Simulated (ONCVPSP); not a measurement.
**An ONCV potential for germanium, from input to tests**

Aim: build the potential from the settings below, then test how well it stands in for the atom: other configurations, scattering, ghost states and the plane-wave cutoff that it needs.

The numbers are computed with ONCVPSP 4.0.1.1 (patched build) (PBEsol, scalar-relativistic, spin-unpolarised reference atom).

## (1) Settings

Typed settings, in words:

```
element                 : germanium (Ge, Z = 32)
type                    : optimised norm-conserving Vanderbilt (ONCV)
frozen core             : [Ne]
valence charge          : 22
reference configuration : 3s2 3p6 3d10 4s2 4p2
partial waves           : 3s+4s: rc 1.20 bohr, ncon 3, nbas 7, qcut 9.3 1/bohr, 2 projectors; 3p+4p: rc 0.85 bohr, ncon 4, nbas 8, qcut 13.2 1/bohr, 2 projectors; 3d: rc 1.10 bohr, ncon 3, nbas 7, qcut 17.2 1/bohr, 1 projector
local potential         : polynomial inside 0.60 bohr (lpopt 5, dvloc0 0 Ha)
core correction         : Teter function fitted to the true core (icmod 2), fcfact 0.65
```

The outer shells as boxes (Hund's rule for the drawing; the calculation is spin-unpolarised):

```
[Ne] core
3s [↑↓]
3p [↑↓][↑↓][↑↓]
3d [↑↓][↑↓][↑↓][↑↓][↑↓]
4s [↑↓]
4p [↑ ][↑ ][  ]
```

The nodes and maxima of the atom's own shells, from an earlier all-electron run, set the scale for the radii.

All-electron outer shells of the reference configuration (PBEsol, scalar-relativistic, ld1.x):

| shell | level (eV) | outermost node (bohr) | outermost maximum (bohr) |
| --- | --- | --- | --- |
| 2s | -1370.64 | 0.06 | 0.18 |
| 2p | -1198.08 | – | 0.14 |
| 3s | -168.12 | 0.26 | 0.54 |
| 3p | -115.43 | 0.23 | 0.54 |
| 3d | -29.31 | – | 0.50 |
| 4s | -11.74 | 0.77 | 1.75 |
| 4p | -3.90 | 0.82 | 2.22 |

## (2) The generation run

Input file Ge.dat:

```
# ATOM AND REFERENCE CONFIGURATION
# atsym  z   nc   nv     iexc    psfile
  Ge 32.00    3    5  -116133      upf
#
#   n    l    f
    1    0    2.00
    2    0    2.00
    2    1    6.00
    3    0    2.00
    3    1    6.00
    3    2   10.00
    4    0    2.00
    4    1    2.00
#
# PSEUDOPOTENTIAL AND OPTIMIZATION
# lmax
    2
#
#   l,   rc,      ep,       ncon, nbas, qcut
    0    1.20    0.00    3    7    9.30
    1    0.85    0.00    4    8   13.20
    2    1.10    0.00    3    7   17.20
#
# LOCAL POTENTIAL
# lloc, lpopt,  rc(5),   dvloc0
    4    5    0.60    0.00
#
# VANDERBILT-KLEINMAN-BYLANDER PROJECTORs
# l, nproj, debl
    0    2    2.60
    1    2    0.60
    2    1    2.20
#
# MODEL CORE CHARGE
# icmod, fcfact, rcfact
    2    0.65    0.95
#
# LOG DERIVATIVE ANALYSIS
# epsh1, epsh2, depsh
   -8.00    5.00    0.04
#
# OUTPUT GRID
# rlmax, drl
    6.00    0.01
#
# TEST CONFIGURATIONS
# ncnf
    4
# nvcnf
#   n    l    f
    5
    3    0    2.00
    3    1    6.00
    3    2   10.00
    4    0    2.00
    4    1    1.00
#
    5
    3    0    2.00
    3    1    6.00
    3    2   10.00
    4    0    2.00
    4    1    0.00
#
    5
    3    0    2.00
    3    1    6.00
    3    2   10.00
    4    0    1.00
    4    1    0.00
#
    5
    3    0    2.00
    3    1    6.00
    3    2   10.00
    4    0    0.00
    4    1    4.00
#
```

Started as:

```sh
$ oncvpsp.x < Ge.dat > Ge.out
```

What the program wrote to Ge.out (without the consistency checks and plot data):

```text
ONCVPSP  (Optimized Norm-Conservinng Vanderbilt PSeudopotential)
scalar-relativistic version 4.0.1.1, modified

#   n    l    f        energy (Ha)
    1    0    2.00    -4.0247926E+02
    2    0    2.00    -5.0369946E+01
    2    1    6.00    -4.4028549E+01
    3    0    2.00    -6.1781554E+00
    3    1    6.00    -4.2418163E+00
    3    2   10.00    -1.0772108E+00
    4    0    2.00    -4.3157489E-01
    4    1    2.00    -1.4321623E-01

Reference configufation results
  iterations    26
  all-electron total energy (Ha)   -2.09729404D+03

Begin loop to  construct optimized pseudo wave functions
and semi-local pseudopoentials for all angular momenta

Calculating optimized projector #   1

 for l=   0

    Fraction of norm inside rc  0.979458
    Optimizing pswf for qcut=   9.29 a_B^-1,  ecut=  43.14 Ha
    Residual kinetic energy error=  1.45D-06 Ha

    Energy error per electron        Cutoff
         Ha          eV             Ha
         0.01000     0.27211       17.66
         0.00100     0.02721       22.29
         0.00010     0.00272       26.21
         0.00001     0.00027       30.15

Calculating optimized projector #   2

 for l=   0

    Fraction of norm inside rc  0.091054
    Optimizing pswf for qcut=   9.29 a_B^-1,  ecut=  43.14 Ha
    Residual kinetic energy error=  8.87D-06 Ha

    Energy error per electron        Cutoff
         Ha          eV             Ha
         0.01000     0.27211       13.34
         0.00100     0.02721       18.07
         0.00010     0.00272       32.84
         0.00001     0.00027       42.97

Calculating optimized projector #   1

 for l=   1

    Fraction of norm inside rc  0.804208
    Optimizing pswf for qcut=  13.19 a_B^-1,  ecut=  87.00 Ha
    Residual kinetic energy error=  2.49D-06 Ha

    Energy error per electron        Cutoff
         Ha          eV             Ha
         0.01000     0.27211       47.64
         0.00100     0.02721       59.41
         0.00010     0.00272       68.94
         0.00001     0.00027       77.18

Calculating optimized projector #   2

 for l=   1

    Fraction of norm inside rc  0.020548
    Optimizing pswf for qcut=  13.19 a_B^-1,  ecut=  87.00 Ha
    Residual kinetic energy error=  9.05D-07 Ha

    Energy error per electron        Cutoff
         Ha          eV             Ha
         0.01000     0.27211       31.96
         0.00100     0.02721       45.71
         0.00010     0.00272       57.34
         0.00001     0.00027       66.82

Calculating optimized projector #   1

 for l=   2

    Fraction of norm inside rc  0.846708
    Optimizing pswf for qcut=  17.20 a_B^-1,  ecut= 147.95 Ha
    Residual kinetic energy error=  1.60D-08 Ha

    Energy error per electron        Cutoff
         Ha          eV             Ha
         0.01000     0.27211       85.59
         0.00100     0.02721      101.30
         0.00010     0.00272      114.37
         0.00001     0.00027      125.13

Construct Vanderbilt / Kleinmman-Bylander projectors

B matrix Hermiticity error, ll=   0
   1   2    1.0049E-03

  Orthonormal projector coefficients  2.3919E+01  2.9406E+00

B matrix Hermiticity error, ll=   1
   1   2    5.0831E-04

  Orthonormal projector coefficients  1.5175E+01  2.3334E+00

Model core correction analysis
  based on d2Exc/dn_idn_j

d2excae - all-electron derivatives

   -4.547468D-02   -4.277928D-02   -3.458453D-02   -2.709125D-03
   -1.245222D-03
   -4.277940D-02   -4.166248D-02   -3.416317D-02   -3.172959D-03
   -1.433606D-03
   -3.458480D-02   -3.416333D-02   -3.319715D-02   -6.060385D-03
   -2.761539D-03
   -2.709076D-03   -3.172854D-03   -6.059872D-03   -3.190151D-02
   -2.442853D-02
   -1.245233D-03   -1.433608D-03   -2.761451D-03   -2.442777D-02
   -2.641471D-02

d2excps - pseudofunction derivatives with no core correction

   -5.930881D-02   -4.485890D-02   -3.705308D-02   -4.212411D-03
   -1.525773D-03
   -4.486029D-02   -4.302912D-02   -3.804444D-02   -3.356516D-03
   -1.532019D-03
   -3.705339D-02   -3.804453D-02   -3.538184D-02   -6.023247D-03
   -2.853194D-03
   -4.213408D-03   -3.356414D-03   -6.022735D-03   -3.202853D-02
   -2.444242D-02
   -1.525860D-03   -1.532022D-03   -2.853108D-03   -2.444166D-02
   -2.641877D-02

rms 2nd derivative error    3.186204E-03

amplitude prefactor, scale prefactor
   11.6648    1.1788

d2excps - pseudofunction derivatives with core correction

   -4.194498D-02   -4.006888D-02   -3.521400D-02   -2.699511D-03
   -1.286773D-03
   -4.006885D-02   -4.087176D-02   -3.704755D-02   -2.954218D-03
   -1.424486D-03
   -3.521404D-02   -3.704761D-02   -3.490588D-02   -5.869716D-03
   -2.802060D-03
   -2.699451D-03   -2.954105D-03   -5.869201D-03   -3.189654D-02
   -2.442248D-02
   -1.286779D-03   -1.424486D-03   -2.801974D-03   -2.442172D-02
   -2.641350D-02

rms 2nd derivative error    1.390016E-03

Pseudoatom total energy -291.074496

Diagnostic tests using Vanderbilt-Kleinman-Bylander pseudopotentials
  1 or more projectors used as specified by nproj input data

   l    rcore       rmatch      e in        delta e   norm test  slope test

   0   1.2039869   1.2405425  -6.1781554   0.0000180   1.0003223   1.0002831
   0   1.2039869   1.2405425  -0.4315749   0.0000168   1.0000635   1.0000168

   1   0.8510183   0.8768570  -4.2418163  -0.0000313   1.0002713   1.0003245
   1   0.8510183   0.8768570  -0.1432162   0.0000177   1.0002327   1.0001679

   2   1.1006571   1.1340755  -1.0772108  -0.0000144   0.9999911   1.0000163

 Testing for bound ghosts
   n   l    E NL Schr. Eq   E Basis Diag.   E Cutoff

   1   0       -6.178137       -6.178139    131.72
   2   0       -0.431558       -0.352296    131.72

   2   1       -4.241848       -4.241483    418.39
   3   1       -0.143199        0.639644    418.39

   3   2       -1.077225       -1.076087    152.44

 Testing for highly-localized positive-energy ghosts
       l    <radius>/rc     E Basis Diag.   E Cutoff

Test configuration 0

   n   l     f        eae           eps        diff
   1   0  2.0000 -402.47925915
   2   0  2.0000  -50.36994596
   2   1  6.0000  -44.02854919
   3   0  2.0000   -6.17815540   -6.17813744    1.80D-05
   3   1  6.0000   -4.24181632   -4.24184762   -3.13D-05
   3   2 10.0000   -1.07721084   -1.07722522   -1.44D-05
   4   0  2.0000   -0.43157489   -0.43155808    1.68D-05
   4   1  2.0000   -0.14321623   -0.14319855    1.77D-05

    Total energies and differences
      AE_ref= -2.09729404D+03  AE_tst= -2.09729404D+03  dif=  0.00D+00
      PS_ref= -2.91074496D+02  PS_tst= -2.91074496D+02  dif=  6.42D-12
      PSP excitation error= -6.42D-12

Test configuration 1

   n   l     f        eae           eps        diff
   1   0  2.0000 -402.81481964
   2   0  2.0000  -50.70273372
   2   1  6.0000  -44.36169648
   3   0  2.0000   -6.51055147   -6.51040812    1.43D-04
   3   1  6.0000   -4.57423367   -4.57419711    3.66D-05
   3   2 10.0000   -1.40889149   -1.40894825   -5.68D-05
   4   0  2.0000   -0.73106627   -0.73102776    3.85D-05
   4   1  1.0000   -0.41368296   -0.41364915    3.38D-05

    Total energies and differences
      AE_ref= -2.09729404D+03  AE_tst= -2.09702014D+03  dif=  2.74D-01
      PS_ref= -2.91074496D+02  PS_tst= -2.90800584D+02  dif=  2.74D-01
      PSP excitation error= -1.14D-05

Test configuration 2

   n   l     f        eae           eps        diff
   1   0  2.0000 -403.22436181
   2   0  2.0000  -51.10592045
   2   1  6.0000  -44.76566347
   3   0  2.0000   -6.91266269   -6.91250112    1.62D-04
   3   1  6.0000   -4.97630339   -4.97621330    9.01D-05
   3   2 10.0000   -1.80910453   -1.80929168   -1.87D-04
   4   0  2.0000   -1.07613442   -1.07606759    6.68D-05

    Total energies and differences
      AE_ref= -2.09729404D+03  AE_tst= -2.09645239D+03  dif=  8.42D-01
      PS_ref= -2.91074496D+02  PS_tst= -2.90232807D+02  dif=  8.42D-01
      PSP excitation error= -4.38D-05

Test configuration 3

   n   l     f        eae           eps        diff
   1   0  2.0000 -403.75293915
   2   0  2.0000  -51.62171909
   2   1  6.0000  -45.28256486
   3   0  2.0000   -7.42891696   -7.43075675   -1.84D-03
   3   1  6.0000   -5.49206982   -5.49269312   -6.23D-04
   3   2 10.0000   -2.31953567   -2.32042798   -8.92D-04
   4   0  1.0000   -1.48424128   -1.48429571   -5.44D-05

    Total energies and differences
      AE_ref= -2.09729404D+03  AE_tst= -2.09517392D+03  dif=  2.12D+00
      PS_ref= -2.91074496D+02  PS_tst= -2.88954210D+02  dif=  2.12D+00
      PSP excitation error= -1.66D-04

Test configuration 4

   n   l     f        eae           eps        diff
   1   0  2.0000 -402.60771578
   2   0  2.0000  -50.49327728
   2   1  6.0000  -44.15183350
   3   0  2.0000   -6.30569103   -6.30830602   -2.61D-03
   3   1  6.0000   -4.36892632   -4.36994078   -1.01D-03
   3   2 10.0000   -1.20061215   -1.20129363   -6.81D-04
   4   1  4.0000   -0.19141694   -0.19140331    1.36D-05

    Total energies and differences
      AE_ref= -2.09729404D+03  AE_tst= -2.09669824D+03  dif=  5.96D-01
      PS_ref= -2.91074496D+02  PS_tst= -2.90478521D+02  dif=  5.96D-01
      PSP excitation error= -1.76D-04
```

Run time: 3 s. Hardware: 1 thread of Intel Xeon 6975P-C, shared host.

Partial waves on a coarse radial grid (AE all-electron, PS pseudo):

```
r (bohr)    3s AE   3s PS
   0.060   0.0126  0.2442
   0.120  -0.6986  0.4782
   0.180  -0.6503  0.6924
   0.240  -0.1624  0.8790
   0.300   0.4087  1.0313
   0.360   0.8810  1.1459
   0.420   1.1979  1.2208
   0.480   1.3653  1.2564
   0.540   1.4157  1.2558
   0.600   1.3841  1.2232
   0.660   1.2999  1.1640
   0.720   1.1868  1.0846
   0.780   1.0611  0.9913
   0.840   0.9338  0.8906
   0.900   0.8117  0.7876
   0.960   0.6986  0.6869
   1.020   0.5966  0.5919
   1.080   0.5061  0.5047
   1.140   0.4271  0.4269
   1.200   0.3588  0.3587
   1.260   0.3003  0.3002
   1.320   0.2505  0.2504
   1.380   0.2084  0.2083
   1.440   0.1729  0.1729
   1.500   0.1433  0.1432
   1.560   0.1184  0.1184
```

Densities times 4π (e/bohr³); a dash where the program caps the true core:

```
r (bohr)  pseudo valence  true core  model core
   0.060           39.93          –        1345
   0.180           69.73       1186       654.7
   0.300           119.1      141.9       137.8
   0.420           135.4      12.97       8.161
   0.540           103.1      1.107    0.002314
   0.660           59.97    0.09121     0.01013
   0.780              31   0.007612     0.00134
   0.900           15.97  0.0006349   3.509e-06
   1.020           8.613  5.389e-05   7.701e-05
   1.140            4.93  4.679e-06           0
   1.260           3.032    4.2e-07           0
   1.380           2.019          0           0
   1.500           1.443          0           0
```

## (3) Transferability, from the output's test configurations

Excitation and ionisation energies from 3s2 3p6 3d10 4s2 4p2, with the error of the potential.

```tsv
valence configuration	charge	ΔE all-electron (eV)	error AE − PS (meV)
3s2 3p6 3d10 4s2 4p1	+1	7.453	-0.3
3s2 3p6 3d10 4s2 4p0	+2	22.902	-1.2
3s2 3p6 3d10 4s1 4p0	+3	57.691	-4.5
3s2 3p6 3d10 4s0 4p4	0	16.213	-4.8
```

## (4) Does it scatter like the atom?

Taken from the files of the generation run. The phase is arctan(r·R′/R) of the radial function R, unwrapped, with energies in Ha. A pole is an energy at which the radial function vanishes at the test radius. The pseudo phase is shifted by a multiple of π to meet the all-electron one at the reference energy. Levels narrower than the energy grid can be missing from the poles. The last column is the largest difference on the grid between −0.5 and +0.5 Ha.

| channel | radius (bohr) | reference (Ha) | poles AE | poles PS | window around the reference with phases within 0.05 rad (Ha) | largest difference near zero (rad) |
| --- | --- | --- | --- | --- | --- | --- |
| s | 1.22 | -0.43 | -5.82 | -5.82 | the whole range | 0.000 |
| p | 0.86 | -0.14 | -0.98 | -0.98 | the whole range | 0.000 |
| d | 1.11 | -1.08 | -0.07 | -0.05 | below 2.4 | 0.007 |

Phases (rad) along the scan:

```
E (Ha)    d AE    d PS    s AE    s PS
 -7.96   1.268   1.269   1.132   1.131
 -7.24   1.247   1.248   0.902   0.902
 -6.52   1.219   1.221  -0.732  -0.732
 -5.80   1.184   1.186  -1.577  -1.577
 -5.08   1.135   1.138  -1.735  -1.735
 -4.36   1.065   1.068  -1.819  -1.819
 -3.64   0.948   0.953  -1.888  -1.889
 -2.92   0.715   0.724  -1.963  -1.963
 -2.20   0.130   0.142  -2.057  -2.057
 -1.48  -0.849  -0.847  -2.190  -2.190
 -0.76  -1.355  -1.354  -2.400  -2.400
 -0.04  -1.578  -1.574  -2.752  -2.752
  0.68  -1.718  -1.707  -3.269  -3.270
  1.40  -1.837  -1.816  -3.765  -3.767
  2.12  -1.967  -1.927  -4.085  -4.089
  2.84  -2.142  -2.064  -4.276  -4.280
  3.56  -2.421  -2.260  -4.395  -4.400
  4.28  -2.891  -2.569  -4.476  -4.482
  5.00  -3.486  -3.039  -4.534  -4.542
```

## (5) Convergence and ghost test

Read off the output, the cutoffs (Ha) at which the residual kinetic energy of the hardest occupied pseudo-wave falls to 1 and 0.1 mHa per electron: 101 Ha and 114 Ha.

The program's own ghost test: no bound ghost flagged; no localised positive-energy state flagged.

Cutoff (Ha) at which the first wave of each channel reaches a given error (Ha per electron):

```
  error     s     p      d
1.0e-02  17.7  47.6   85.6
3.2e-03  20.2  53.8   93.8
1.0e-03  22.3  59.4  101.3
3.2e-04  24.6  64.6  108.1
1.0e-04  26.2  68.9  114.4
3.2e-05  27.8  73.2  120.1
1.0e-05  30.1  77.2  125.1
```

## (6) Summary of results

| quantity | value |
| --- | --- |
| cutoffs for 1 and 0.1 mHa per electron, occupied waves | 101 Ha and 114 Ha |
| bound ghosts | none found |
| GHOST(+) flags | none at low energy |
| largest test error (AE − PS) | -4.8 meV, for 3s2 3p6 3d10 4s0 4p4 |
| largest phase difference near zero energy, channels read | 0.007 rad |
| rms error of d²Exc/dn², without and with the model core | 3.19 and 1.39 mHa |

What this shows: The worst unpolarised test, 3s2 3p6 3d10 4s0 4p4, is off by 4.8 meV on 16.2 eV; by total energies transferability rates as very good. By its cutoff, 101 Ha for the looser tolerance, it is very hard. At the looser tolerance the 3d wave is the slowest; 3p needs 59 Ha. No bound ghost shows below the valence levels. Near zero energy the phases of the channels with partial waves agree within 0.007 rad. These are tests on the free atom; a crystal test is still owed.
